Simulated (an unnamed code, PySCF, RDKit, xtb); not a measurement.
# [SiN3H6]+: a search for the lowest isomer, part 2 of 2

Only the formula [SiN3H6]+ is given (charge +1). Aim: find the structure of lowest free energy at 298.15 K, then its properties.

xtb, the unnamed code and PySCF; isolated molecules.

## Step 12: Putting it together

Energies in kcal/mol from c005a; G adds the thermal terms to the CCSD(T)/def2-SVP + MP2/def2-TZVPP - MP2/def2-SVP energy. The columns left of the relaxed level are at the tight-binding geometries.

| label | SMILES | spin | GFN2-xTB | HF/STO-3G | r2SCAN-D4/def2-SVP | B3LYP/6-31G* | HF/def2-SVP | MP2/def2-SVP | CCSD(T)/def2-SVP + MP2/def2-TZVPP - MP2/def2-SVP | G | share at equilibrium | T1 |
| --- | --- | --- | --- | --- | --- | --- | --- | --- | --- | --- | --- | --- |
| c005a | N[Si](N)=[NH2+] | singlet | 0.0 | 0.0 | 0.0 | 0.0 | 0.0 | 0.0 | 0.0 | 0.0 | 100.0 % | 0.012 |
| c291a | N=[Si](N)[NH3+] | singlet | 23.2 | 68.0 | 44.3 | 41.4 | 53.9 | 42.1 | 42.9 | 42.2 | < 0.1 % | 0.016 |
| c701a | NN[SiH]=[NH2+] | singlet | 38.1 | 43.6 | 60.3 | 55.7 | 61.8 | 60.5 | 63.3 | 62.4 | < 0.1 % | 0.014 |

Lowest found: c005a, `N[Si](N)=[NH2+]`, a singlet of point group D3. Bond lengths: N1–Si4 1.660 Å, N2–Si4 1.660 Å, N3–Si4 1.660 Å, N1–H5 1.015 Å, N1–H6 1.015 Å, N2–H7 1.015 Å, N2–H8 1.015 Å, N3–H9 1.015 Å, N3–H10 1.015 Å. Some angles: N1–Si4–N2 120.0°, N1–Si4–N3 120.0°, N2–Si4–N3 120.0°, Si4–N1–H5 123.6°, Si4–N1–H6 123.6°, Si4–N2–H7 123.6°, Si4–N2–H8 123.6°, Si4–N3–H9 123.6°, Si4–N3–H10 123.6°, H5–N1–H6 112.9°.

```xyz
10

N    -2.1009    0.4551    1.4008
N     0.3256   -0.6495    0.3249
N    -0.2941    2.1281   -0.0832
Si   -0.6898    0.6446    0.5475
H    -2.8929    1.0845    1.3219
H    -2.2626   -0.3023    2.0563
H     0.0274   -1.6163    0.4024
H     1.3101   -0.5573    0.0971
H     0.3617    2.2562   -0.8469
H    -0.6824    3.0028    0.2542
```

## Step 13: Density, orbitals and dipole (PBE0/def2-TZVPD)

Input file input.yaml:

```yaml
crystal:
  periodic: [false, false, false]
  atoms:
    - {symbol: "N", position_ang: [-2.100906, 0.455133, 1.400768]}
    - {symbol: N, position_ang: [0.325570, -0.649490, 0.324910]}
    - {symbol: N, position_ang: [-0.294093, 2.128137, -0.083204]}
    - {symbol: Si, position_ang: [-0.689798, 0.644612, 0.547491]}
    - {symbol: H, position_ang: [-2.892921, 1.084511, 1.321948]}
    - {symbol: H, position_ang: [-2.262623, -0.302349, 2.056272]}
    - {symbol: H, position_ang: [0.027356, -1.616280, 0.402372]}
    - {symbol: H, position_ang: [1.310073, -0.557332, 0.097147]}
    - {symbol: H, position_ang: [0.361696, 2.256194, -0.846853]}
    - {symbol: H, position_ang: [-0.682418, 3.002754, 0.254245]}
basis:
  gaussian:
    orbitals: def2-TZVPD
total_charge: 1
hamiltonian:
  xc: pbe0
output:
  forces: true
  orbitals: {seedname: orbitals}
```

Started as:

```console
$ dft run input.yaml --threads 1 --pin off --max-ram 2610MiB --events-out events.jsonl --progress --plain --runs-dir runs
```

The log of the run, cut to the lines that bear on the results:

```text
Warning: RAYON_NUM_THREADS=1 ignored (pool sized by the plan → 1); use --threads N
Functional definition: PBE0
  name "PBE0"
[...]
1139 factors; their error is unknown
[...]
mean field -12435.12498336 eV, -456.9824143081 hartree, gradient 3.3e-5 eV, S^2 0.000000; 0 other end points of the search recorded, 0 dependent functions left out
[...]
reference -12435.12501502 eV, -456.9824154714 hartree; 20, 20 occupied and 188, 188 virtual orbitals, 1139 factors
[...]
Atom 5 at    -2.262623    -0.302349     2.056272 Å, force     0.046278     0.158680    -0.170798 eV/Å
Atom 6 at     0.027356    -1.616280     0.402372 Å, force     0.057549     0.230523     0.005349 eV/Å
Atom 7 at     1.310073    -0.557332     0.097147 Å, force    -0.235233    -0.004140     0.033471 eV/Å
Atom 8 at     0.361696     2.256194    -0.846853 Å, force    -0.135132    -0.045623     0.190165 eV/Å
Atom 9 at    -0.682418     3.002754     0.254245 Å, force     0.065960    -0.214000    -0.079930 eV/Å
Dipole moment:     0.000017     0.000021     0.000034 e Å
```

It took 19 s on 1 thread of Intel Xeon at 2.50GHz (Skylake/Cascade Lake), shared host.

## Step 14: Frequencies after a tight-binding relaxation (GFN2-xTB)

Input file start.xyz:

```xyz
10
c005a
N     -2.100906     0.455133     1.400768
N      0.325570    -0.649490     0.324910
N     -0.294093     2.128137    -0.083204
Si    -0.689798     0.644612     0.547491
H     -2.892921     1.084511     1.321948
H     -2.262623    -0.302349     2.056272
H      0.027356    -1.616280     0.402372
H      1.310073    -0.557332     0.097147
H      0.361696     2.256194    -0.846853
H     -0.682418     3.002754     0.254245
```

Started as:

```console
$ xtb start.xyz --gfn 2 --ohess tight --chrg 1
```

The log of the run, cut to the lines that bear on the results:

```text
[...]
         ::                     SUMMARY                     ::
         :::::::::::::::::::::::::::::::::::::::::::::::::::::
         :: total energy             -13.190969196317 Eh    ::
         :: gradient norm              0.000147616016 Eh/a0 ::
         :: HOMO-LUMO gap              5.754017322176 eV    ::
         ::.................................................::
         :: SCC energy               -13.375505340724 Eh    ::
         :: -> isotropic ES            0.113610118882 Eh    ::
         :: -> anisotropic ES         -0.007669159148 Eh    ::
         :: -> anisotropic XC          0.001776999294 Eh    ::
         :: -> dispersion             -0.004336528664 Eh    ::
         :: repulsion energy           0.184536144407 Eh    ::
         :: add. restraining           0.000000000000 Eh    ::
         :: total charge               1.000000000000 e     ::
         :::::::::::::::::::::::::::::::::::::::::::::::::::::
[...]
          | TOTAL ENERGY              -13.190969196317 Eh   |
          | TOTAL ENTHALPY            -13.107837319461 Eh   |
          | TOTAL FREE ENERGY         -13.145141883665 Eh   |
          | GRADIENT NORM               0.000147611268 Eh/α |
[...]
```

## Step 15: Electronic excitations (TD-B3LYP/def2-SVPD)

An in-house driver calls PySCF's response routines at TD-B3LYP/def2-SVPD; it has no typed input.

The log of the run:

```text
coarse grid: 8536 points
cycle   1  E = -456.9068773836  dE =  6.285e-01  |g| = 5.923e-01  |ddm| = 4.090e+00
cycle   2  E = -456.8295784992  dE =  7.730e-02  |g| = 8.274e-01  |ddm| = 1.240e+00
cycle   3  E = -456.9807052101  dE = -1.511e-01  |g| = 3.259e-02  |ddm| = 7.241e-01
cycle   4  E = -456.9809488255  dE = -2.436e-04  |g| = 2.172e-03  |ddm| = 6.050e-02
cycle   5  E = -456.9809496193  dE = -7.938e-07  |g| = 5.526e-04  |ddm| = 7.258e-03
final grid: 77136 points
cycle   6  E = -457.0299549786  dE = -1.741e-05  |g| = 5.168e-03  |ddm| = 4.338e-02
cycle   7  E = -457.0299489845  dE =  5.994e-06  |g| = 7.458e-03  |ddm| = 9.413e-03
cycle   8  E = -457.0299607451  dE = -1.176e-05  |g| = 2.220e-04  |ddm| = 5.662e-03
cycle   9  E = -457.0299607580  dE = -1.291e-08  |g| = 9.732e-05  |ddm| = 6.998e-04
cycle  10  E = -457.0299607606  dE = -2.626e-09  |g| = 8.225e-06  |ddm| = 1.506e-04
cycle  11  E = -457.0299607606  dE = -1.398e-11  |g| = 2.215e-06  |ddm| = 1.595e-05
converged SCF energy = -457.0299607606

Static polarisability (au): isotropic 43.241, principal 33.531 48.095 48.096

Singlet excitations
state   eV       nm        f      main configurations
  1   6.5516    189.2   0.00353   H->L 0.97
  2   6.5517    189.2   0.00353   H-1->L 0.97
  3   7.4495    166.4   0.16461   H-1->L+1 0.93
  4   7.4497    166.4   0.16470   H->L+1 0.93
  5   8.1800    151.6   0.14494   H-2->L 0.99
  6   8.5806    144.5   0.00000   H-2->L+1 0.39, H->L+2 0.25, H-1->L+3 0.25
  7   8.6958    142.6   0.04148   H-1->L+2 0.49, H->L+3 0.44
  8   8.6992    142.5   0.00503   H->L+3 0.33, H-1->L+2 0.29, H-1->L+3 0.11

Triplet excitations (Tamm-Dancoff, eV): 6.1737 6.1738 6.1933
```

The roots found:

| excited state | energy (eV) | strength |
| --- | --- | --- |
| 1 | 6.552 | 0.0035 |
| 2 | 6.552 | 0.0035 |
| 3 | 7.449 | 0.1646 |
| 4 | 7.450 | 0.1647 |
| 5 | 8.180 | 0.1449 |
| 6 | 8.581 | 0.0000 |
| 7 | 8.696 | 0.0415 |
| 8 | 8.699 | 0.0050 |

## Step 16: NMR shieldings (GIAO PBE0/pcSseg-1)

An in-house driver calls PySCF's response routines at GIAO PBE0/pcSseg-1; it has no typed input.

The log of the run:

```text
coarse grid: 8536 points
cycle   1  E = -456.7878515194  dE =  6.503e-01  |g| = 5.341e-01  |ddm| = 2.822e+00
cycle   2  E = -456.7540476531  dE =  3.380e-02  |g| = 6.741e-01  |ddm| = 7.149e-01
cycle   3  E = -456.8465933488  dE = -9.255e-02  |g| = 2.691e-02  |ddm| = 4.097e-01
cycle   4  E = -456.8467407826  dE = -1.474e-04  |g| = 4.352e-03  |ddm| = 1.711e-02
cycle   5  E = -456.8467433569  dE = -2.574e-06  |g| = 7.734e-04  |ddm| = 3.300e-03
final grid: 77136 points
cycle   6  E = -456.8597430548  dE = -1.435e-05  |g| = 8.168e-03  |ddm| = 1.201e-02
cycle   7  E = -456.8597332795  dE =  9.775e-06  |g| = 1.084e-02  |ddm| = 9.999e-03
cycle   8  E = -456.8597566183  dE = -2.334e-05  |g| = 3.071e-04  |ddm| = 5.823e-03
cycle   9  E = -456.8597566321  dE = -1.374e-08  |g| = 8.754e-05  |ddm| = 3.314e-04
cycle  10  E = -456.8597566337  dE = -1.591e-09  |g| = 1.757e-05  |ddm| = 9.763e-05
cycle  11  E = -456.8597566337  dE = -6.185e-11  |g| = 7.460e-06  |ddm| = 1.686e-05
converged SCF energy = -456.8597566337

GIAO shielding tensors (ppm)
atom      isotropic    diamagn.    paramagn.     s11        s22        s33       span
  0 N      228.249     318.993     -90.745    209.690    217.551    257.506     47.815
  1 N      228.254     321.423     -93.168    209.699    217.555    257.510     47.811
  2 N      228.243     319.794     -91.551    209.681    217.547    257.501     47.820
  3 Si     313.417     884.024    -570.607    309.541    315.345    315.365      5.824
  4 H       28.219      27.141       1.078     21.253     24.111     39.293     18.040
  5 H       28.219      28.654      -0.435     21.253     24.112     39.292     18.039
  6 H       28.219      30.393      -2.174     21.253     24.111     39.292     18.039
  7 H       28.219      30.956      -2.737     21.253     24.111     39.293     18.040
  8 H       28.219      30.383      -2.164     21.253     24.111     39.292     18.039
  9 H       28.219      27.242       0.977     21.253     24.112     39.292     18.039
```

Isotropic shieldings (absolute, not shifts):

| atoms | shielding (ppm) |
| --- | --- |
| N1 | 228.2 |
| N2 | 228.3 |
| N3 | 228.2 |
| Si4 | 313.4 |
| H5 | 28.22 |
| H6 | 28.22 |
| H7 | 28.22 |
| H8 | 28.22 |
| H9 | 28.22 |
| H10 | 28.22 |

## Step 17: One electron fewer at the same geometry (PBE0/def2-TZVPD)

input.yaml: that of step 13 with these lines changed.

```diff
@@ -4,4 +4,4 @@
     - {symbol: "N", position_ang: [-2.100906, 0.455133, 1.400768]}
-    - {symbol: N, position_ang: [0.325570, -0.649490, 0.324910]}
-    - {symbol: N, position_ang: [-0.294093, 2.128137, -0.083204]}
+    - {symbol: "N", position_ang: [0.325570, -0.649490, 0.324910]}
+    - {symbol: "N", position_ang: [-0.294093, 2.128137, -0.083204]}
     - {symbol: Si, position_ang: [-0.689798, 0.644612, 0.547491]}
@@ -16,7 +16,7 @@
     orbitals: def2-TZVPD
-total_charge: 1
+total_charge: 2
+magnetization:
+  spin_polarized: true
+  initial_magnetization: 1
 hamiltonian:
-  xc: pbe0
-output:
-  forces: true
-  orbitals: {seedname: orbitals}
+  xc: {name: PBE0}
```

Started as:

```console
$ dft run input.yaml --threads 1 --pin off --max-ram 2610MiB --events-out events.jsonl --progress --plain --runs-dir runs
```

The log of the run, cut to the lines that bear on the results:

```text
Warning: RAYON_NUM_THREADS=1 ignored (pool sized by the plan → 1); use --threads N
Functional definition: PBE0
  name "PBE0"
[...]
1139 factors; their error is unknown
[...]
mean field -12419.42445673 eV, -456.4054305967 hartree, gradient 4.2e-6 eV, S^2 0.770225; 6 other end points of the search recorded, 0 dependent functions left out
reference -12419.42448503 eV, -456.4054316367 hartree; 20, 19 occupied and 188, 189 virtual orbitals, 1139 factors
Total energy: -12419.42448503 eV, -456.4054316367 hartree
```

Wall time 2.5 min (1 thread of Intel Xeon at 2.50GHz (Skylake/Cascade Lake), shared host); peak memory 0.74 GiB.

Difference from the parent: 15.70 eV.

## Step 18: One electron more at the same geometry (PBE0/def2-TZVPD)

Input file input.yaml:

```yaml
crystal:
  periodic: [false, false, false]
  atoms:
    - symbol: N
      position_ang: [-2.100906, 0.455133, 1.400768]
    - symbol: "N"
      position_ang: [0.325570, -0.649490, 0.324910]
    - symbol: N
      position_ang: [-0.294093, 2.128137, -0.083204]
    - symbol: Si
      position_ang: [-0.689798, 0.644612, 0.547491]
    - symbol: H
      position_ang: [-2.892921, 1.084511, 1.321948]
    - symbol: H
      position_ang: [-2.262623, -0.302349, 2.056272]
    - symbol: H
      position_ang: [0.027356, -1.616280, 0.402372]
    - symbol: H
      position_ang: [1.310073, -0.557332, 0.097147]
    - symbol: H
      position_ang: [0.361696, 2.256194, -0.846853]
    - symbol: H
      position_ang: [-0.682418, 3.002754, 0.254245]
basis:
  gaussian: {orbitals: def2-TZVPD}
total_charge: 0
magnetization: {spin_polarized: true, initial_magnetization: 1}
hamiltonian: {xc: pbe0}
scf: {lower_state_search: off}
```

Started as:

```console
$ dft run input.yaml --threads 1 --pin off --max-ram 2610MiB --events-out events.jsonl --progress --plain --runs-dir runs
```

The log of the run, cut to the lines that bear on the results:

```text
Warning: RAYON_NUM_THREADS=1 ignored (pool sized by the plan → 1); use --threads N
Functional definition: PBE0
  name "PBE0"
[...]
1139 factors; their error is unknown
[...]
mean field -12439.05287225 eV, -457.1267615623 hartree, gradient 2.5e-6 eV, S^2 0.753255; 0 other end points of the search recorded, 0 dependent functions left out
reference -12439.05291774 eV, -457.1267632341 hartree; 21, 20 occupied and 187, 188 virtual orbitals, 1139 factors
Total energy: -12439.05291774 eV, -457.1267632341 hartree
Checks for a lower state left out: stability, starts, cluster_reference, orbital_swaps, neighbouring_geometries, increment
```

Wall time 17 s (1 thread of Intel Xeon at 2.50GHz (Skylake/Cascade Lake), shared host).

Parent less the species with the added electron: 3.93 eV.

## Step 19: The triplet at the same geometry (PBE0/def2-TZVPD)

input.yaml: that of step 18 with these lines changed.

```diff
@@ -7,3 +7,3 @@
       position_ang: [0.325570, -0.649490, 0.324910]
-    - symbol: N
+    - symbol: "N"
       position_ang: [-0.294093, 2.128137, -0.083204]
@@ -24,6 +24,9 @@
 basis:
-  gaussian: {orbitals: def2-TZVPD}
-total_charge: 0
-magnetization: {spin_polarized: true, initial_magnetization: 1}
-hamiltonian: {xc: pbe0}
-scf: {lower_state_search: off}
+  gaussian:
+    orbitals: def2-TZVPD
+hamiltonian:
+  xc: pbe0
+magnetization:
+  spin_polarized: true
+  initial_magnetization: 2
+total_charge: 1
```

Started as:

```console
$ dft run input.yaml --threads 1 --pin off --max-ram 2610MiB --events-out events.jsonl --progress --plain --runs-dir runs
```

The log of the run, cut to the lines that bear on the results:

```text
Warning: RAYON_NUM_THREADS=1 ignored (pool sized by the plan → 1); use --threads N
Functional definition: PBE0
  name "PBE0"
[...]
1139 factors; their error is unknown
[...]
mean field -12428.93416350 eV, -456.7549058745 hartree, gradient 8.4e-6 eV, S^2 2.019251; 7 other end points of the search recorded, 0 dependent functions left out
reference -12428.93422207 eV, -456.7549080268 hartree; 21, 19 occupied and 187, 189 virtual orbitals, 1139 factors
Total energy: -12428.93422207 eV, -456.7549080268 hartree
```

It took 4.3 min on 1 thread of Intel Xeon at 2.50GHz (Skylake/Cascade Lake), shared host; peak memory 0.75 GiB.

It lies 6.19 eV above the singlet.

## Step 20: What came out

This closing draws on all 2 parts.

| quantity | value |
| --- | --- |
| lowest structure found | N[Si](N)=[NH2+], singlet, D3 |
| next finalist | N=[Si](N)[NH3+], singlet, 42.2 kcal/mol higher in G |
| share at equilibrium, among the finalists | 100.0 % |
| funnel | 45 starts, 32 minima at GFN2-xTB, 8 screening runs, 3 relaxed, 3 ranked |
| harmonic wavenumbers, lowest and highest (B3LYP/6-31G*) | 262 and 3653 cm⁻¹ |
| rotational constants, same geometry | 0.2241, 0.224, 0.1129 cm⁻¹ |
| HOMO energy (PBE0/def2-TZVPD) | -13.51 eV |
| LUMO energy (PBE0/def2-TZVPD) | -5.40 eV |
| HOMO–LUMO gap (PBE0/def2-TZVPD) | 8.11 eV |
| lowest excitation (TD-B3LYP/def2-SVPD) | 6.55 eV (f = 0.004) |
| lowest triplet excitation, same level, Tamm-Dancoff | 6.17 eV |
| vertical ionisation energy | 15.70 eV |
| vertical recombination energy (electron added) | 3.93 eV |
| vertical triplet less singlet | +6.19 eV |

What this shows: `N[Si](N)=[NH2+]` comes out lowest. Among the finalists first place is clear (42.2 kcal/mol); structures outside the list aren't covered. GFN2-xTB, HF/STO-3G, r2SCAN-D4/def2-SVP, B3LYP/6-31G*, HF/def2-SVP and MP2/def2-SVP already put its bonding pattern lowest among the structures in one piece. The search is not exhaustive (a finite list of starts, one conformer a finalist), so a lower isomer can't be ruled out. Patterns outside the rules of the enumeration were met only by chance.
